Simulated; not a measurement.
# Ca: candidate structures, part 3 of 4

Which of 2 starting structures gives the lowest energy for Ca? Each is relaxed alike.

DFT PBE, scalar-relativistic, plane waves, PAW.

**7. A loose first relaxation (candidate B)**

Input file input.yaml:

```yaml
crystal:
  lattice:
    - [3.7098585194, -2.451932681, 0.0]
    - [3.7098585194, 2.451932681, 0.0]
    - [0.0, 0.0, 10.0020444714]
  atoms:
    - { symbol: Ca, position: [0.85, 0.15, 0.117] }
    - { symbol: Ca, position: [0.65, 0.35, 0.617] }
    - { symbol: Ca, position: [0.15, 0.85, 0.883] }
    - { symbol: Ca, position: [0.35, 0.65, 0.383] }
basis:
  ecutwfc: 420
kpoints:
  mp_grid: { grid: [4, 4, 2] }
hamiltonian:
  xc: pbe
scf:
  occupations: { method: gaussian, width: 0.1 }
  lower_state_search: "off"
output:
  forces: true
  stress: true
  eigenvalues: true
relax:
  adjacent_minimum: "off"
  f_tol: 0.04
  max_steps: 70
  cell: { stress_tol: 0.4 }
```

Standard output:

```text
Warning: RAYON_NUM_THREADS=1 ignored (pool sized by the plan → 1); use --threads N
Engine: dft, aarch64-unknown-linux-gnu
Pseudopotentials: kind: paw
Pseudopotential: Ca, paw, valence charge 10, recommended cutoff 420 eV (normal), Ca.paw
Functional definition: PBE
  parameter kappa = 0.804
  parameter beta = 0.06672455060314922
  exchange = pbe_x(kappa = kappa, mu = beta*pi^2/3)
  correlation = pbe_c(beta = beta)
Crystal: 4 atoms, lattice volume = 181.964 Å³
Basis set: ecut = 420 eV, 3605 PW (Γ), exchange–correlation on 60×60×144 points (8 copies of the dense FFT grid, shifted against one another)
Bands: 24, of which v1, the nominal top of the filled ones, is band 20 counted from 1 (19 counted from 0)
Symmetry: 8 space group operations
Space group: Cmce (ITA 64), of the structure as read, at distance tolerance 5.7e-5 Å
k-points: 14 of 32
Non-local potential: Ca, projectors of the file, l = 0: 3, l = 1: 2, l = 2: 2
PAW form: soft (Blöchl's): semilocal exchange-correlation on the pseudo side does not see the compensation charge
PAW one-centre angular grid: Ca, 110 points (default); XC on 64 Gauss nodes
Initial density: superposition of atomic densities (neutral atoms: chi_scale 0, normalization atom), corrected by the library's trained network
Initial wavefunctions: pseudopotential atomic-orbital guess
Functional: x = pbe(κ = 0.804, μ = 0.2195149727645171), c = pbe(β = 0.06672455060314922)
SCF iter   1: F=—  HF=-7264.845519 eV  |F-HF|=—  |Δ(HF+E_count)|=         —  Δρ=2.84e-3  dr2=1.45e-2  ethr=1.77e-3  ⟨swp⟩=7.2  Hψ=1715  notcnv=0
preconditioner: auto → Kerker (q_TF=auto, 2.120 Å⁻¹)  [metal: Δε(μ)=0.030 eV  Ē_g=1.794 eV  σ=0.100 eV  W_gap=0.17  n_scr=36 (ndim 8)  ℏωp=7.8 eV  f_vac=0.000  D(μ)=7.07/eV (n_scr^D=56)]
SCF iter   2: F=—  HF=-7264.847538 eV  |F-HF|=—  |Δ(HF+E_count)|=   2.02e-3  Δρ=1.62e-3  dr2=5.36e-3  ethr=3.62e-5  ⟨swp⟩=1.9  Hψ=485  notcnv=0
SCF iter   3: F=—  HF=-7264.847712 eV  |F-HF|=—  |Δ(HF+E_count)|=   1.74e-4  Δρ=3.51e-4  dr2=4.15e-4  ethr=1.34e-5  ⟨swp⟩=2.2  Hψ=449  notcnv=0
SCF iter   4: F=—  HF=-7264.847752 eV  |F-HF|=—  |Δ(HF+E_count)|=   3.93e-5  Δρ=8.56e-5  dr2=2.12e-5  ethr=1.04e-6  ⟨swp⟩=2.1  Hψ=418  notcnv=0
SCF iter   5: F=—  HF=-7264.847730 eV  |F-HF|=—  |Δ(HF+E_count)|=   2.18e-5  Δρ=2.55e-5  dr2=9.77e-7  ethr=5.29e-8  ⟨swp⟩=2.6  Hψ=577  notcnv=0
SCF iter   6: F=—  HF=-7264.847730 eV  |F-HF|=—  |Δ(HF+E_count)|=   3.44e-7  Δρ=8.07e-6  dr2=1.24e-7  ethr=2.50e-10  ⟨swp⟩=8.1  Hψ=1706  notcnv=0
SCF iter   7: F=-7264.847730 eV  HF=-7264.847730 eV  |F-HF|=2.07e-9  |Δ(HF+E_count)|=   3.43e-8  Δρ=1.71e-6  dr2=6.65e-9  ethr=2.50e-10  ⟨swp⟩=4.1  Hψ=1061  notcnv=0
SCF 1 converged in 7 iterations: F = -7264.847730 eV  dr2 = 6.65e-9
relax step   1: F+E_penalty+E_count = -7264.84773036 eV  Δ(F+E_penalty+E_count) = +0.000e0 eV  max|allowed force component| = 1.461e0 eV/Å  Δτ_max = 0.0000 Å  P = +0.098 GPa  Ω = 181.964 Å³  (7 SCF iters, dr2 threshold 1.00e-7 eV, accepted)
Crystal: 4 atoms, lattice volume = 172.004 Å³
Basis set: ecut = 420 eV, 3347 PW (Γ), exchange–correlation on 60×60×144 points (8 copies of the dense FFT grid, shifted against one another)
Initial density: handed on by an earlier stage of this run
Initial wavefunctions: those handed on with the density
iter 1 solved again at ethr=1.08e-4 eV; its pass at ethr=3.10e-3 eV (dr2=4.32e-2 eV) is discarded
SCF iter   1: F=—  HF=-7266.060018 eV  |F-HF|=—  |Δ(HF+E_count)|=         —  Δρ=4.31e-3  dr2=4.31e-2  ethr=1.08e-4  ⟨swp⟩=1.1  Hψ=2204  notcnv=0
preconditioner: auto → Kerker (q_TF=auto, 2.139 Å⁻¹)  [metal: Δε(μ)=0.022 eV  Ē_g=1.942 eV  σ=0.100 eV  W_gap=0.12  n_scr=32 (ndim 8)  ℏωp=8.0 eV  f_vac=0.000  D(μ)=6.24/eV (n_scr^D=46)]
SCF iter   2: F=—  HF=-7266.056304 eV  |F-HF|=—  |Δ(HF+E_count)|=   3.71e-3  Δρ=2.56e-3  dr2=1.62e-2  ethr=1.08e-4  ⟨swp⟩=1.5  Hψ=347  notcnv=0
SCF iter   3: F=—  HF=-7266.054535 eV  |F-HF|=—  |Δ(HF+E_count)|=   1.77e-3  Δρ=2.91e-4  dr2=2.69e-4  ethr=4.04e-5  ⟨swp⟩=2.0  Hψ=399  notcnv=0
SCF iter   4: F=—  HF=-7266.054552 eV  |F-HF|=—  |Δ(HF+E_count)|=   1.73e-5  Δρ=1.18e-4  dr2=3.90e-5  ethr=6.73e-7  ⟨swp⟩=3.0  Hψ=577  notcnv=0
SCF iter   5: F=—  HF=-7266.054556 eV  |F-HF|=—  |Δ(HF+E_count)|=   3.09e-6  Δρ=2.21e-5  dr2=1.53e-6  ethr=9.75e-8  ⟨swp⟩=2.1  Hψ=412  notcnv=0
SCF iter   6: F=-7266.054555 eV  HF=-7266.054555 eV  |F-HF|=8.37e-9  |Δ(HF+E_count)|=   1.86e-7  Δρ=6.24e-6  dr2=6.50e-8  ethr=1.00e-9  ⟨swp⟩=7.7  Hψ=1730  notcnv=0
SCF 2 converged in 6 iterations: F = -7266.054555 eV  dr2 = 6.50e-8
relax step   2: F+E_penalty+E_count = -7266.05455533 eV  Δ(F+E_penalty+E_count) = -1.207e0 eV  max|allowed force component| = 9.512e-1 eV/Å  Δτ_max = 0.1433 Å  P = +0.220 GPa  Ω = 172.004 Å³  energy of the carried Pulay correction = +3.691e-4 eV  (6 SCF iters, dr2 threshold 4.00e-7 eV, accepted)
Crystal: 4 atoms, lattice volume = 166.923 Å³
Basis set: ecut = 420 eV, 3233 PW (Γ), exchange–correlation on 60×60×144 points (8 copies of the dense FFT grid, shifted against one another)
iter 1 solved again at ethr=4.84e-5 eV; its pass at ethr=3.10e-3 eV (dr2=1.94e-2 eV) is discarded
SCF iter   1: F=—  HF=-7266.832507 eV  |F-HF|=—  |Δ(HF+E_count)|=         —  Δρ=3.61e-3  dr2=1.96e-2  ethr=4.84e-5  ⟨swp⟩=2.0  Hψ=2237  notcnv=0
preconditioner: auto → Kerker (q_TF=auto, 2.150 Å⁻¹)  [metal: Δε(μ)=0.017 eV  Ē_g=2.017 eV  σ=0.100 eV  W_gap=0.10  n_scr=32 (ndim 8)  ℏωp=8.1 eV  f_vac=0.000  D(μ)=6.33/eV (n_scr^D=48)]
SCF iter   2: F=—  HF=-7266.832921 eV  |F-HF|=—  |Δ(HF+E_count)|=   4.14e-4  Δρ=2.13e-3  dr2=7.27e-3  ethr=4.84e-5  ⟨swp⟩=1.3  Hψ=341  notcnv=0
SCF iter   3: F=—  HF=-7266.833508 eV  |F-HF|=—  |Δ(HF+E_count)|=   5.87e-4  Δρ=2.47e-4  dr2=1.78e-4  ethr=1.82e-5  ⟨swp⟩=2.0  Hψ=399  notcnv=0
SCF iter   4: F=—  HF=-7266.833509 eV  |F-HF|=—  |Δ(HF+E_count)|=   1.32e-6  Δρ=9.74e-5  dr2=2.65e-5  ethr=4.45e-7  ⟨swp⟩=3.0  Hψ=599  notcnv=0
SCF iter   5: F=—  HF=-7266.833509 eV  |F-HF|=—  |Δ(HF+E_count)|=   3.64e-9  Δρ=2.16e-5  dr2=1.49e-6  ethr=6.62e-8  ⟨swp⟩=2.0  Hψ=394  notcnv=0
SCF iter   6: F=-7266.833509 eV  HF=-7266.833509 eV  |F-HF|=2.17e-8  |Δ(HF+E_count)|=   2.38e-7  Δρ=6.86e-6  dr2=6.04e-8  ethr=1.00e-9  ⟨swp⟩=7.4  Hψ=1719  notcnv=0
SCF 3 converged in 6 iterations: F = -7266.833509 eV  dr2 = 6.04e-8
relax step   3: F+E_penalty+E_count = -7266.83350897 eV  Δ(F+E_penalty+E_count) = -7.790e-1 eV  max|allowed force component| = 5.213e-1 eV/Å  Δτ_max = 0.1421 Å  P = +0.353 GPa  Ω = 166.923 Å³  energy of the carried Pulay correction = +5.654e-4 eV  (6 SCF iters, dr2 threshold 4.00e-7 eV, accepted)
Crystal: 4 atoms, lattice volume = 163.539 Å³
Basis set: ecut = 420 eV, 3201 PW (Γ), exchange–correlation on 60×60×144 points (8 copies of the dense FFT grid, shifted against one another)
iter 1 solved again at ethr=1.62e-5 eV; its pass at ethr=3.10e-3 eV (dr2=6.47e-3 eV) is discarded
SCF iter   1: F=—  HF=-7267.231030 eV  |F-HF|=—  |Δ(HF+E_count)|=         —  Δρ=2.91e-3  dr2=6.46e-3  ethr=1.62e-5  ⟨swp⟩=2.4  Hψ=2411  notcnv=0
preconditioner: auto → Kerker (q_TF=auto, 2.158 Å⁻¹)  [metal: Δε(μ)=0.065 eV  Ē_g=2.023 eV  σ=0.100 eV  W_gap=0.34  n_scr=32 (ndim 8)  ℏωp=8.2 eV  f_vac=0.000  D(μ)=6.45/eV (n_scr^D=52)]
SCF iter   2: F=—  HF=-7267.233049 eV  |F-HF|=—  |Δ(HF+E_count)|=   2.02e-3  Δρ=1.72e-3  dr2=2.38e-3  ethr=1.61e-5  ⟨swp⟩=1.3  Hψ=341  notcnv=0
SCF iter   3: F=—  HF=-7267.234631 eV  |F-HF|=—  |Δ(HF+E_count)|=   1.58e-3  Δρ=2.03e-4  dr2=8.79e-5  ethr=5.94e-6  ⟨swp⟩=2.0  Hψ=398  notcnv=0
SCF iter   4: F=—  HF=-7267.234626 eV  |F-HF|=—  |Δ(HF+E_count)|=   4.49e-6  Δρ=7.12e-5  dr2=1.48e-5  ethr=2.20e-7  ⟨swp⟩=2.6  Hψ=583  notcnv=0
SCF iter   5: F=—  HF=-7267.234624 eV  |F-HF|=—  |Δ(HF+E_count)|=   2.58e-6  Δρ=1.95e-5  dr2=9.55e-7  ethr=3.70e-8  ⟨swp⟩=2.6  Hψ=584  notcnv=0
SCF iter   6: F=-7267.234624 eV  HF=-7267.234624 eV  |F-HF|=4.27e-9  |Δ(HF+E_count)|=   1.29e-7  Δρ=3.86e-6  dr2=1.35e-8  ethr=1.00e-9  ⟨swp⟩=6.1  Hψ=1572  notcnv=0
SCF 4 converged in 6 iterations: F = -7267.234624 eV  dr2 = 1.35e-8
relax step   4: F+E_penalty+E_count = -7267.23462366 eV  Δ(F+E_penalty+E_count) = -4.011e-1 eV  max|allowed force component| = 2.008e-1 eV/Å  Δτ_max = 0.1259 Å  P = +0.691 GPa  Ω = 163.539 Å³  energy of the carried Pulay correction = +6.995e-4 eV  (6 SCF iters, dr2 threshold 4.00e-7 eV, accepted)
Crystal: 4 atoms, lattice volume = 164.657 Å³
Basis set: ecut = 420 eV, 3237 PW (Γ), exchange–correlation on 60×60×144 points (8 copies of the dense FFT grid, shifted against one another)
iter 1 solved again at ethr=1.72e-5 eV; its pass at ethr=3.10e-3 eV (dr2=6.89e-3 eV) is discarded
SCF iter   1: F=—  HF=-7267.456474 eV  |F-HF|=—  |Δ(HF+E_count)|=         —  Δρ=2.20e-3  dr2=6.87e-3  ethr=1.72e-5  ⟨swp⟩=2.2  Hψ=2487  notcnv=0
preconditioner: auto → Kerker (q_TF=auto, 2.155 Å⁻¹)  [metal: Δε(μ)=0.079 eV  Ē_g=2.043 eV  σ=0.100 eV  W_gap=0.42  n_scr=28 (ndim 8)  ℏωp=8.2 eV  f_vac=0.000  D(μ)=5.04/eV (n_scr^D=34)]
SCF iter   2: F=—  HF=-7267.458515 eV  |F-HF|=—  |Δ(HF+E_count)|=   2.04e-3  Δρ=1.44e-3  dr2=3.46e-3  ethr=1.72e-5  ⟨swp⟩=1.0  Hψ=336  notcnv=0
SCF iter   3: F=—  HF=-7267.460225 eV  |F-HF|=—  |Δ(HF+E_count)|=   1.71e-3  Δρ=2.47e-4  dr2=1.54e-4  ethr=8.65e-6  ⟨swp⟩=2.0  Hψ=392  notcnv=0
SCF iter   4: F=—  HF=-7267.460174 eV  |F-HF|=—  |Δ(HF+E_count)|=   5.10e-5  Δρ=5.72e-5  dr2=6.43e-6  ethr=3.86e-7  ⟨swp⟩=2.1  Hψ=459  notcnv=0
SCF iter   5: F=-7267.460173 eV  HF=-7267.460173 eV  |F-HF|=1.26e-7  |Δ(HF+E_count)|=   1.55e-6  Δρ=1.24e-5  dr2=2.02e-7  ethr=1.00e-9  ⟨swp⟩=4.3  Hψ=1696  notcnv=0
SCF 5 converged in 5 iterations: F = -7267.460173 eV  dr2 = 2.02e-7
relax step   5: F+E_penalty+E_count = -7267.46017279 eV  Δ(F+E_penalty+E_count) = -2.255e-1 eV  max|allowed force component| = 5.300e-2 eV/Å  Δτ_max = 0.0597 Å  P = +0.497 GPa  Ω = 164.657 Å³  energy of the carried Pulay correction = +6.549e-4 eV  (5 SCF iters, dr2 threshold 4.00e-7 eV, accepted)
Crystal: 4 atoms, lattice volume = 166.517 Å³
Basis set: ecut = 420 eV, 3255 PW (Γ), exchange–correlation on 60×60×144 points (8 copies of the dense FFT grid, shifted against one another)
iter 1 solved again at ethr=9.99e-6 eV; its pass at ethr=3.10e-3 eV (dr2=4.00e-3 eV) is discarded
SCF iter   1: F=—  HF=-7267.539040 eV  |F-HF|=—  |Δ(HF+E_count)|=         —  Δρ=1.65e-3  dr2=4.09e-3  ethr=9.99e-6  ⟨swp⟩=2.1  Hψ=2333  notcnv=0
preconditioner: auto → Kerker (q_TF=auto, 2.151 Å⁻¹)  [metal: Δε(μ)=0.026 eV  Ē_g=1.999 eV  σ=0.100 eV  W_gap=0.15  n_scr=26 (ndim 8)  ℏωp=8.1 eV  f_vac=0.000  D(μ)=4.88/eV (n_scr^D=30)]
SCF iter   2: F=—  HF=-7267.540151 eV  |F-HF|=—  |Δ(HF+E_count)|=   1.11e-3  Δρ=1.09e-3  dr2=2.05e-3  ethr=9.99e-6  ⟨swp⟩=1.0  Hψ=336  notcnv=0
SCF iter   3: F=—  HF=-7267.541225 eV  |F-HF|=—  |Δ(HF+E_count)|=   1.07e-3  Δρ=1.87e-4  dr2=8.49e-5  ethr=5.13e-6  ⟨swp⟩=2.0  Hψ=391  notcnv=0
SCF iter   4: F=—  HF=-7267.541420 eV  |F-HF|=—  |Δ(HF+E_count)|=   1.95e-4  Δρ=3.94e-5  dr2=2.52e-6  ethr=2.12e-7  ⟨swp⟩=2.1  Hψ=448  notcnv=0
SCF iter   5: F=-7267.541420 eV  HF=-7267.541420 eV  |F-HF|=5.03e-8  |Δ(HF+E_count)|=   1.26e-7  Δρ=1.24e-5  dr2=1.81e-7  ethr=1.00e-9  ⟨swp⟩=7.1  Hψ=1801  notcnv=0
SCF 6 converged in 5 iterations: F = -7267.541420 eV  dr2 = 1.81e-7
relax step   6: F+E_penalty+E_count = -7267.54142013 eV  Δ(F+E_penalty+E_count) = -8.125e-2 eV  max|allowed force component| = 1.372e-2 eV/Å  Δτ_max = 0.0197 Å  P = +0.352 GPa  Ω = 166.517 Å³  energy of the carried Pulay correction = +5.814e-4 eV  (5 SCF iters, dr2 threshold 4.00e-7 eV, accepted)
Crystal: 4 atoms, lattice volume = 168.700 Å³
Basis set: ecut = 420 eV, 3297 PW (Γ), exchange–correlation on 60×60×144 points (8 copies of the dense FFT grid, shifted against one another)
iter 1 solved again at ethr=1.19e-6 eV; its pass at ethr=3.10e-3 eV (dr2=4.75e-4 eV) is discarded
SCF iter   1: F=—  HF=-7267.562124 eV  |F-HF|=—  |Δ(HF+E_count)|=         —  Δρ=5.06e-4  dr2=4.59e-4  ethr=1.19e-6  ⟨swp⟩=3.4  Hψ=2336  notcnv=0
preconditioner: auto → Kerker (q_TF=auto, 2.146 Å⁻¹)  [metal: Δε(μ)=0.083 eV  Ē_g=2.004 eV  σ=0.100 eV  W_gap=0.44  n_scr=26 (ndim 8)  ℏωp=8.1 eV  f_vac=0.000  D(μ)=4.22/eV (n_scr^D=26)]
SCF iter   2: F=—  HF=-7267.562231 eV  |F-HF|=—  |Δ(HF+E_count)|=   1.07e-4  Δρ=3.39e-4  dr2=2.19e-4  ethr=1.15e-6  ⟨swp⟩=1.0  Hψ=336  notcnv=0
SCF iter   3: F=—  HF=-7267.562406 eV  |F-HF|=—  |Δ(HF+E_count)|=   1.75e-4  Δρ=6.19e-5  dr2=7.37e-6  ethr=5.48e-7  ⟨swp⟩=2.0  Hψ=392  notcnv=0
SCF iter   4: F=—  HF=-7267.562406 eV  |F-HF|=—  |Δ(HF+E_count)|=   7.39e-7  Δρ=2.11e-5  dr2=9.62e-7  ethr=1.84e-8  ⟨swp⟩=2.1  Hψ=543  notcnv=0
SCF iter   5: F=-7267.562406 eV  HF=-7267.562406 eV  |F-HF|=1.92e-8  |Δ(HF+E_count)|=   1.85e-7  Δρ=4.50e-6  dr2=5.90e-8  ethr=1.00e-9  ⟨swp⟩=5.3  Hψ=1438  notcnv=0
SCF 7 converged in 5 iterations: F = -7267.562406 eV  dr2 = 5.90e-8
relax step   7: F+E_penalty+E_count = -7267.56240606 eV  Δ(F+E_penalty+E_count) = -2.099e-2 eV  max|allowed force component| = 9.152e-4 eV/Å  Δτ_max = 0.0100 Å  P = +0.145 GPa  Ω = 168.700 Å³  energy of the carried Pulay correction = +4.961e-4 eV  (5 SCF iters, dr2 threshold 4.00e-7 eV, accepted)
Crystal: 4 atoms, lattice volume = 169.850 Å³
Basis set: ecut = 420 eV, 3349 PW (Γ), exchange–correlation on 60×60×144 points (8 copies of the dense FFT grid, shifted against one another)
iter 1 solved again at ethr=9.38e-7 eV; its pass at ethr=3.10e-3 eV (dr2=3.75e-4 eV) is discarded
SCF iter   1: F=—  HF=-7267.569397 eV  |F-HF|=—  |Δ(HF+E_count)|=         —  Δρ=4.71e-4  dr2=3.86e-4  ethr=9.38e-7  ⟨swp⟩=3.5  Hψ=2295  notcnv=0
preconditioner: auto → Resta (q_TF=auto, 2.144 Å⁻¹)  ε∞=17.0  [insulator: Δε(μ)=0.114 eV  Ē_g=2.012 eV  σ=0.100 eV  W_gap=0.57  n_scr=26 (ndim 8)  ℏωp=8.1 eV  f_vac=0.000  D(μ)=3.73/eV (n_scr^D=26)  ε∞_Penn≈17.0]
SCF iter   2: F=—  HF=-7267.569519 eV  |F-HF|=—  |Δ(HF+E_count)|=   1.22e-4  Δρ=3.19e-4  dr2=1.96e-4  ethr=9.38e-7  ⟨swp⟩=1.0  Hψ=336  notcnv=0
SCF iter   3: F=—  HF=-7267.569634 eV  |F-HF|=—  |Δ(HF+E_count)|=   1.15e-4  Δρ=5.11e-5  dr2=6.39e-6  ethr=4.89e-7  ⟨swp⟩=2.0  Hψ=391  notcnv=0
SCF iter   4: F=-7267.569634 eV  HF=-7267.569634 eV  |F-HF|=1.39e-7  |Δ(HF+E_count)|=   9.05e-8  Δρ=1.65e-5  dr2=3.57e-7  ethr=1.00e-9  ⟨swp⟩=3.6  Hψ=1538  notcnv=0
SCF 8 converged in 4 iterations: F = -7267.569634 eV  dr2 = 3.57e-7
relax step   8: F+E_penalty+E_count = -7267.56963416 eV  Δ(F+E_penalty+E_count) = -7.228e-3 eV  max|allowed force component| = 2.354e-3 eV/Å  Δτ_max = 0.0024 Å  P = +0.034 GPa  Ω = 169.850 Å³  energy of the carried Pulay correction = +4.516e-4 eV  (4 SCF iters, dr2 threshold 4.00e-7 eV, accepted)
Basis set: ecut = 420 eV, 3349 PW (Γ), exchange–correlation on 54×54×150 points (8 copies of the dense FFT grid, shifted against one another)
Initial wavefunctions: pseudopotential atomic-orbital guess (no wavefunctions were taken with the density)
iter 1 solved again at ethr=3.94e-7 eV; its pass at ethr=3.10e-3 eV (dr2=1.57e-4 eV) is discarded
SCF iter   1: F=—  HF=-7267.571060 eV  |F-HF|=—  |Δ(HF+E_count)|=         —  Δρ=1.07e-4  dr2=2.14e-6  ethr=3.94e-7  ⟨swp⟩=3.1  Hψ=2328  notcnv=0
preconditioner: auto → Resta (q_TF=auto, 2.144 Å⁻¹)  ε∞=17.0  [insulator: Δε(μ)=0.113 eV  Ē_g=2.012 eV  σ=0.100 eV  W_gap=0.56  n_scr=26 (ndim 8)  ℏωp=8.1 eV  f_vac=0.000  D(μ)=3.74/eV (n_scr^D=26)  ε∞_Penn≈17.0]
SCF iter   2: F=—  HF=-7267.571063 eV  |F-HF|=—  |Δ(HF+E_count)|=   2.87e-6  Δρ=5.51e-5  dr2=5.47e-7  ethr=5.36e-9  ⟨swp⟩=2.1  Hψ=535  notcnv=0
SCF iter   3: F=—  HF=-7267.571065 eV  |F-HF|=—  |Δ(HF+E_count)|=   2.37e-6  Δρ=3.78e-6  dr2=9.31e-9  ethr=1.37e-9  ⟨swp⟩=2.5  Hψ=616  notcnv=0
SCF iter   4: F=-7267.571065 eV  HF=-7267.571065 eV  |F-HF|=1.72e-10  |Δ(HF+E_count)|=   6.77e-9  Δρ=7.45e-7  dr2=1.03e-9  ethr=6.40e-12  ⟨swp⟩=4.3  Hψ=1182  notcnv=0
the search or the solves at the SCF's close seem to have found levels that the self-consistency loop had missed (the run counts 1). By its estimate they hold under 1e-12 electrons; where the run keeps them, the occupations were computed again with them
SCF 9 converged in 4 iterations: F = -7267.571065 eV  dr2 = 1.03e-9
relax step   9: F+E_penalty+E_count = -7267.57106498 eV  Δ(F+E_penalty+E_count) = -1.431e-3 eV  max|allowed force component| = 2.341e-3 eV/Å  Δτ_max = 0.0000 Å  P = +0.050 GPa  Ω = 169.850 Å³  stress off target by 1.08e-1 GPa  SCF on the basis re-selected at this cell (its energy is not comparable with the rows above)  (4 SCF iters)
basis re-selected at this cell: Δ(F+E_penalty+E_count) = -1.431e-3 eV, ΔP = +0.016 GPa vs the last step (what re-selecting the basis moved, of the pressure what is left beyond the Pulay correction that the steps carried, after the strain that the cell walked since its last selection, with what the two solves' SCF thresholds leave and, on support functions, any second-order correction that the steps lacked; it is no measure of the basis error at this ecutwfc). The dense FFT grid was sized anew with the basis: this SCF ran on 27×27×75 points, the steps before it on 30×30×72, so part of this shift can come from that change (see relax.cell in the input reference). This SCF's stress stands 1.08e-1 GPa from its target on what of the cell is left free (relax.cell.stress_tol is 4.00e-1 GPa) and its largest allowed force component is 2.34e-3 eV/Å (relax.f_tol is 4.00e-2 eV/Å): within both
SCF converged after 4 iterations
Free energy (F): -7267.571065 eV
Harris-Foulkes:  -7267.571065 eV  (|F-HF|=1.72e-10)
Internal energy: -7267.552365 eV  (E = F + TS)
E sigma→0 (E₀):  -7267.561715 eV
Entropy (-TS):   -0.018700 eV (-4.675 meV/atom)
Fermi energy:    4.855102 eV
--- Per-component energies (eV) ---
  E_band       = -704.218561
  E_kinetic    = 1101.219557
  E_local      = -3400.609817  (includes V_loc(G=0)·N_el)
  E_nonlocal   = 254.535636
  E_hartree    = 1137.873936
  E_xc         = -543.386803
  E_vxc        = -677.276669  (∫ρ·V_xc dr)
  E_paw        = -3432.930513  (= ΣΔE_a)
  E_vpaw       = -257.834779  (= ΣTr[D̂ρ^β])
  E_aug_tail   = -0.000024  (compensation charges beyond the density's cutoff)
  E_ewald      = -2384.254336
  E_smearing   = -0.018700  (= −TS)
  E_closure    = -0.000000  (closes the sum)
  Σ components = -7267.571065   (vs F -7267.571065, Δ=0.00e0)
--- Forces (eV/Å), atoms counted from 1 ---
  atom   1  Ca     0.00000000    -0.00234109    -0.00080831
  atom   2  Ca     0.00000000     0.00234109    -0.00080831
  atom   3  Ca    -0.00000000     0.00234109     0.00080831
  atom   4  Ca    -0.00000000    -0.00234109     0.00080831
  max |Σ_I F_I| component: 4.34e-19 eV/Å
--- Stress (GPa, compression-positive) ---
       -0.028768      -0.000000      -0.000000
       -0.000000       0.070896      -0.000000
       -0.000000      -0.000000       0.107566
  P = ⅓ Tr σ = 0.0499 GPa (0.499 kbar)
--- Band table (eV; the first three rows and the last of 14) ---
  k-point 0: bands = ["-37.1697", "-37.1609", "-37.1609", "-37.1521", "-18.2111", "-18.1496", "-18.1495", "-18.1349", "-18.1331", "-18.1095", "-18.1094", "-18.1089", "-18.1088", "-18.0846", "-18.0845", "-18.0839", "0.8865", "2.2273", "2.2277", "4.4579", "5.4699", "5.8705", "6.2100", "6.2108"]
  k-point 1: bands = ["-37.1671", "-37.1671", "-37.1547", "-37.1547", "-18.1935", "-18.1935", "-18.1275", "-18.1275", "-18.1260", "-18.1260", "-18.1039", "-18.1039", "-18.0917", "-18.0917", "-18.0914", "-18.0914", "1.2386", "1.2386", "3.5900", "3.5900", "5.6684", "5.6684", "6.2911", "6.2911"]
  k-point 2: bands = ["-37.1650", "-37.1588", "-37.1587", "-37.1526", "-18.1892", "-18.1839", "-18.1839", "-18.1620", "-18.1271", "-18.1238", "-18.1066", "-18.1066", "-18.1058", "-18.1058", "-18.0996", "-18.0886", "1.5742", "2.8147", "2.8151", "4.9297", "5.3030", "5.7301", "5.7712", "5.7718"]
  k-point 13: bands = ["-37.1525", "-37.1525", "-37.1522", "-37.1522", "-18.1992", "-18.1992", "-18.1991", "-18.1991", "-18.1445", "-18.1445", "-18.1435", "-18.1435", "-18.1357", "-18.1357", "-18.1335", "-18.1335", "4.7061", "4.7061", "4.7259", "4.7259", "5.4782", "5.4782", "5.5033", "5.5033"]
--- Relaxed structure (8 steps of the walk, 8 accepted, 1 SCFs on fresh bases) ---
  F+E_penalty+E_count = -7267.57106498 eV   max|allowed force component| = 2.341e-3 eV/Å   (the final SCF, on the basis selected at the relaxed cell)
  cell:  # Å, volume = 169.8498 Å³
    - [2.7832058005359888, -2.7614522136403594, 0.0]
    - [2.7832058005359888, 2.7614522136403594, 0.0]
    - [0.0, 0.0, 11.049744440637369]
  atoms:
    - { symbol: Ca, position: [0.74965058189872, 0.25034941810127986, 0.12501787652874416] }
    - { symbol: Ca, position: [0.75034941810128, 0.24965058189871991, 0.6250178765287442] }
    - { symbol: Ca, position: [0.25034941810127986, 0.74965058189872, 0.8749821234712559] }
    - { symbol: Ca, position: [0.24965058189871991, 0.75034941810128, 0.37498212347125587] }
```

It took 32 s on 1 thread of an Arm CPU, shared host; peak memory 0.44 GiB.

Step by step:

```
step  energy from step 1 (eV/cell)  largest force component (eV/Å)  pressure (GPa)  volume (Å³)
   1                        0.0000                          1.4607            0.10       181.96
   2                       -1.2068                          0.9512            0.22       172.00
   3                       -1.9858                          0.5213            0.35       166.92
   4                       -2.3869                          0.2008            0.69       163.54
   5                       -2.6124                          0.0530            0.50       164.66
   6                       -2.6937                          0.0137            0.35       166.52
   7                       -2.7147                          0.0009            0.15       168.70
   8                       -2.7219                          0.0024            0.03       169.85
   9                       -2.7233                          0.0023            0.05       169.85
```

Step 1 is the start. Step 9 repeats the geometry before it on a plane-wave basis chosen anew for that cell, so its energy need not be comparable with the rows above.

Lengths and angles in the start's conventional setting:

|  | before | after | change |
| --- | --- | --- | --- |
| a (Å) | 7.420 | 5.566 | -25.0 % |
| b (Å) | 4.904 | 5.523 | +12.6 % |
| c (Å) | 10.002 | 11.050 | +10.5 % |
| volume (Å³/atom) | 45.49 | 42.46 | -6.7 % |
| shortest distance (Å) | 2.764 | 3.904 | +41.2 % |
| space group (0.01 Å) | Cmce | I4/mmm | changed |

Forces and stress were held to the start's 8 operations: a distortion of lower symmetry was not tested.

(Part 3 of 4 ends here.)
